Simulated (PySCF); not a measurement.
# TiH2S2F2 (SMILES [F][Ti]([F])([SH])[SH]) at 4 levels

Aim: a comparison of 4 runs (SVWN5/def2-SVP, SVWN5/ma-def2-SVP, SVWN5/def2-SVPD, SVWN5/def2-TZVP) of TiH2S2F2. 

Program for the calculation: PySCF 2.14.0.

## 1. The molecule

The species is TiH2S2F2 (7 atoms), meant as a singlet with charge 0. As SMILES, `[F][Ti]([F])([SH])[SH]`. The shape is that of a PBE0-D4/def2-TZVP optimisation. This is one conformer, not always the lowest.

Bond lengths: F1–Ti2 1.742 Å, Ti2–F3 1.742 Å, Ti2–S4 2.276 Å, Ti2–S5 2.276 Å, S4–H6 1.348 Å, S5–H7 1.348 Å. Angles: F1–Ti2–F3 116.2°, F1–Ti2–S4 111.5°, F1–Ti2–S5 104.3°, F3–Ti2–S4 104.3°, F3–Ti2–S5 111.5°, S4–Ti2–S5 109.1°, Ti2–S4–H6 91.2°, Ti2–S5–H7 91.2°.

## 2. Energy and one-electron properties at SVWN5/def2-SVP (run 1)

calc.py

```python
# [F][Ti]([F])([SH])[SH]
import numpy
from pyscf import gto, scf, dft, lo

system = gto.M(
    atom='''
F       -0.369600      -2.120800      -0.183800
Ti       0.233900      -0.548500       0.261500
F        1.483400      -0.520600       1.475100
S       -1.415500       0.763400       1.120700
S        0.957300       0.353400      -1.698900
H       -2.195700       0.534500       0.045400
H        1.367200       1.470600      -1.065600
''',
    max_memory=1860,
    verbose=4,
    basis='def2-svp',
)

ks = dft.RKS(system)
ks.xc = 'svwn'
ks.grids.level = 4
ks.conv_tol = 1e-10
ks.kernel()
if not ks.converged:
    ks = ks.newton().run(ks.mo_coeff, ks.mo_occ)

energy = ks.e_tot
print('E(%s) = %.9f' % ('SVWN5', energy))
ks.analyze()
quad = ks.quad_moment()
occ = ks.mo_coeff[:, ks.mo_occ > 0]
iaos = lo.vec_lowdin(lo.iao.iao(system, occ), ks.get_ovlp())
c = iaos.T @ ks.get_ovlp() @ occ
pop_iao, q_iao = scf.hf.mulliken_pop(lo.iao.reference_mol(system), (c * ks.mo_occ[ks.mo_occ > 0]) @ c.T, numpy.eye(c.shape[0]), verbose=0)
print('IAO charges', numpy.round(q_iao, 4))
```

The run is started by

```bash
$ OMP_NUM_THREADS=1 python calc.py
```

Output:

```text
PySCF version 2.14.0

[... 101 lines left out ...]
MO #6   energy= -19.4969365466518  occ= 2
[... 19 lines left out ...]
MO #26  energy= -0.421668292204078 occ= 2
[... 19 lines left out ...]
MO #46  energy= 0.120081675103192  occ= 0
[... 19 lines left out ...]
MO #66  energy= 0.724394936256175  occ= 0
[... 19 lines left out ...]
MO #86  energy= 1.50114972106373   occ= 0
[... 134 lines left out ...]
Dipole moment(X, Y, Z, Debye): -0.40184,  0.96307, -0.47943
[... 2 lines left out ...]
IAO charges [-0.3486  1.1494 -0.3486 -0.357  -0.357   0.1309  0.1309]
```

It took 14 s on 1 thread of Arm Neoverse V1, shared host; peak memory 0.37 GiB.

Atomic charges (e):

```
atom  Mulliken     IAO
  F1    -0.279  -0.349
 Ti2    +0.574  +1.149
  F3    -0.279  -0.349
  S4    -0.137  -0.357
  S5    -0.137  -0.357
  H6    +0.129  +0.131
  H7    +0.129  +0.131
```

## 3. The charge distribution at SVWN5/ma-def2-SVP (run 2)

input.py

```python
import numpy
from pyscf import gto, scf, dft, lo

mol = gto.Mole()
mol.atom = '''
F       -0.369600      -2.120800      -0.183800
Ti       0.233900      -0.548500       0.261500
F        1.483400      -0.520600       1.475100
S       -1.415500       0.763400       1.120700
S        0.957300       0.353400      -1.698900
H       -2.195700       0.534500       0.045400
H        1.367200       1.470600      -1.065600
'''
mol.basis = 'ma-def2-svp'
mol.verbose = 3
mol.max_memory = 1860
mol.charge = 0
mol.build()

calc0 = dft.RKS(mol, xc='svwn')
calc0.conv_tol = 1e-10
calc0.grids.level = 4
calc0.kernel()
if not calc0.converged:
    calc0 = calc0.newton().run(calc0.mo_coeff, calc0.mo_occ)

e_tot = calc0.e_tot
print('E(%s) = %.9f' % ('SVWN5', e_tot))
dip = calc0.dip_moment()
pop, q = calc0.mulliken_pop()
quad = calc0.quad_moment()
occ = calc0.mo_coeff[:, calc0.mo_occ > 0]
iaos = lo.vec_lowdin(lo.iao.iao(mol, occ), calc0.get_ovlp())
c = iaos.T @ calc0.get_ovlp() @ occ
pop_iao, q_iao = scf.hf.mulliken_pop(lo.iao.reference_mol(mol), (c * calc0.mo_occ[calc0.mo_occ > 0]) @ c.T, numpy.eye(c.shape[0]), verbose=0)
print('IAO charges', numpy.round(q_iao, 4))
```

The run is started by

```bash
$ OMP_NUM_THREADS=1 python input.py
```

Output:

```text
converged SCF energy = -1840.44793289222
[... 1 line left out ...]
Dipole moment(X, Y, Z, Debye): -0.53258,  1.27595, -0.63529
[... 123 lines left out ...]
IAO charges [-0.3546  1.1328 -0.3546 -0.3422 -0.3422  0.1304  0.1304]
```

It took 16 s on 1 thread of Arm Neoverse V1, shared host; peak memory 0.41 GiB.

Atomic charges (e):

```
atom  Mulliken     IAO
  F1    -0.291  -0.355
 Ti2    +0.346  +1.133
  F3    -0.291  -0.355
  S4    -0.125  -0.342
  S5    -0.125  -0.342
  H6    +0.243  +0.130
  H7    +0.243  +0.130
```

## 4. Energy and one-electron properties at SVWN5/def2-SVPD (run 3)

input.xyz

```xyz
7

F     -0.369600    -2.120800    -0.183800
Ti     0.233900    -0.548500     0.261500
F      1.483400    -0.520600     1.475100
S     -1.415500     0.763400     1.120700
S      0.957300     0.353400    -1.698900
H     -2.195700     0.534500     0.045400
H      1.367200     1.470600    -1.065600
```

job.py

```python
# [F][Ti]([F])([SH])[SH]
import numpy
from pyscf import gto, scf, dft, lo

molecule = gto.Mole()
molecule.atom = 'input.xyz'
molecule.max_memory = 1860
molecule.charge = 0
molecule.verbose = 4
molecule.basis = 'def2-svpd'
molecule.build()

mf = dft.RKS(molecule, xc='svwn')
mf.conv_tol = 1e-10
mf.grids.level = 4
mf.kernel()
if not mf.converged:
    mf = mf.newton().run(mf.mo_coeff, mf.mo_occ)

energy = mf.e_tot
print(f'total energy: {energy:.8f} hartree')
mf.analyze()
quad = mf.quad_moment()
occ = mf.mo_coeff[:, mf.mo_occ > 0]
iaos = lo.vec_lowdin(lo.iao.iao(molecule, occ), mf.get_ovlp())
c = iaos.T @ mf.get_ovlp() @ occ
pop_iao, q_iao = scf.hf.mulliken_pop(lo.iao.reference_mol(molecule), (c * mf.mo_occ[mf.mo_occ > 0]) @ c.T, numpy.eye(c.shape[0]), verbose=0)
print('IAO charges', numpy.round(q_iao, 4))
```

The run is started by

```bash
$ OMP_NUM_THREADS=1 python job.py
```

Output:

```text
PySCF version 2.14.0

[... 111 lines left out ...]
MO #16  energy= -5.7198623304781   occ= 2
[... 26 lines left out ...]
MO #43  energy= -0.0497957044578285 occ= 0
[... 26 lines left out ...]
MO #70  energy= 0.25012333684027   occ= 0
[... 26 lines left out ...]
MO #97  energy= 0.709756215780562  occ= 0
[... 26 lines left out ...]
MO #124 energy= 1.54889070628645   occ= 0
[... 186 lines left out ...]
Dipole moment(X, Y, Z, Debye): -0.43349,  1.03861, -0.51723
[... 2 lines left out ...]
IAO charges [-0.3663  1.1738 -0.3663 -0.3612 -0.3612  0.1405  0.1405]
```

Wall time 26 s (1 thread of Arm Neoverse V1, shared host); peak memory 0.77 GiB.

Atomic charges (e):

```
atom  Mulliken     IAO
  F1    -0.477  -0.366
 Ti2    +1.135  +1.174
  F3    -0.478  -0.366
  S4    -0.354  -0.361
  S5    -0.354  -0.361
  H6    +0.265  +0.141
  H7    +0.265  +0.141
```

## 5. Energy and one-electron properties at SVWN5/def2-TZVP (run 4)

input.py

```python
import numpy
from pyscf import gto, scf, dft, lo

mol = gto.M(
    atom='''
F     -0.698443    -4.007731    -0.347332
Ti     0.442007    -1.036515     0.494163
F      2.803220    -0.983791     2.787535
S     -2.674907     1.442617     2.117816
S      1.809035     0.667829    -3.210456
H     -4.149272     1.010059     0.085794
H      2.583634     2.779031    -2.013692
''',
    max_memory=1860,
    verbose=3,
    unit='bohr',
    basis='def2-tzvp',
    charge=0,
)

mf = dft.RKS(mol)
mf.xc = 'svwn'
mf.grids.level = 4
mf.conv_tol = 1e-10
mf.kernel()
if not mf.converged:
    mf = mf.newton().run(mf.mo_coeff, mf.mo_occ)

energy = mf.e_tot
print('E(%s) = %.9f' % ('SVWN5', energy))
dip = mf.dip_moment()
pop, q = mf.mulliken_pop()
quad = mf.quad_moment()
occ = mf.mo_coeff[:, mf.mo_occ > 0]
iaos = lo.vec_lowdin(lo.iao.iao(mol, occ), mf.get_ovlp())
c = iaos.T @ mf.get_ovlp() @ occ
pop_iao, q_iao = scf.hf.mulliken_pop(lo.iao.reference_mol(mol), (c * mf.mo_occ[mf.mo_occ > 0]) @ c.T, numpy.eye(c.shape[0]), verbose=0)
print('IAO charges', numpy.round(q_iao, 4))
```

The run is started by

```bash
$ OMP_NUM_THREADS=1 python input.py
```

Output:

```text
converged SCF energy = -1841.09071833626
[... 1 line left out ...]
Dipole moment(X, Y, Z, Debye): -0.44352,  1.06244, -0.52903
[... 204 lines left out ...]
IAO charges [-0.3724  1.2114 -0.3724 -0.3696 -0.3696  0.1363  0.1363]
```

Wall time 42 s (1 thread of Arm Neoverse V1, shared host); peak memory 1.6 GiB.

Atomic charges (e):

```
atom  Mulliken     IAO
  F1    -0.359  -0.372
 Ti2    +0.960  +1.211
  F3    -0.359  -0.372
  S4    -0.324  -0.370
  S5    -0.324  -0.370
  H6    +0.203  +0.136
  H7    +0.203  +0.136
```

## 6. All runs side by side

```
run              level   energy (Eh)  dipole moment (D)  HOMO energy (eV)  LUMO energy (eV)  wall time
  1     SVWN5/def2-SVP  -1840.445051               1.15             -6.60             -4.16       14 s
  2  SVWN5/ma-def2-SVP  -1840.447933               1.52             -6.97             -4.62       16 s
  3    SVWN5/def2-SVPD  -1840.483720               1.24             -6.90             -4.51       26 s
  4    SVWN5/def2-TZVP  -1841.090718               1.27             -6.84             -4.37       42 s
```

Convergence of the total energy of singlet TiH2S2F2 with the basis set, against the last point:

```
  basis set  from the last (mEh)  wall time
   def2-SVP             +645.667       14 s
ma-def2-SVP             +642.785       16 s
  def2-SVPD             +606.998       26 s
  def2-TZVP               +0.000       42 s
```

Convergence of the dipole moment of singlet TiH2S2F2 with the basis set, against the last point:

```
  basis set  from the last (D)  wall time
   def2-SVP            -0.1186       14 s
ma-def2-SVP            +0.2546       16 s
  def2-SVPD            -0.0284       26 s
  def2-TZVP            +0.0000       42 s
```

## 7. Results

| quantity | value |
| --- | --- |
| run 4: total energy | -1841.09072 Eh |
| run 4: dipole moment | 1.27 D |
| run 4: HOMO energy | -6.84 eV |
| run 4: LUMO energy | -4.37 eV |
| run 4: HOMO–LUMO gap | 2.47 eV |

In words: The dipole moment (its size) runs from 1.15 D (SVWN5/def2-SVP) to 1.52 D (SVWN5/ma-def2-SVP). The HOMO–LUMO gap runs from 2.35 eV (SVWN5/ma-def2-SVP) to 2.47 eV (SVWN5/def2-TZVP). All runs together took 98 s, the longest 42 s.
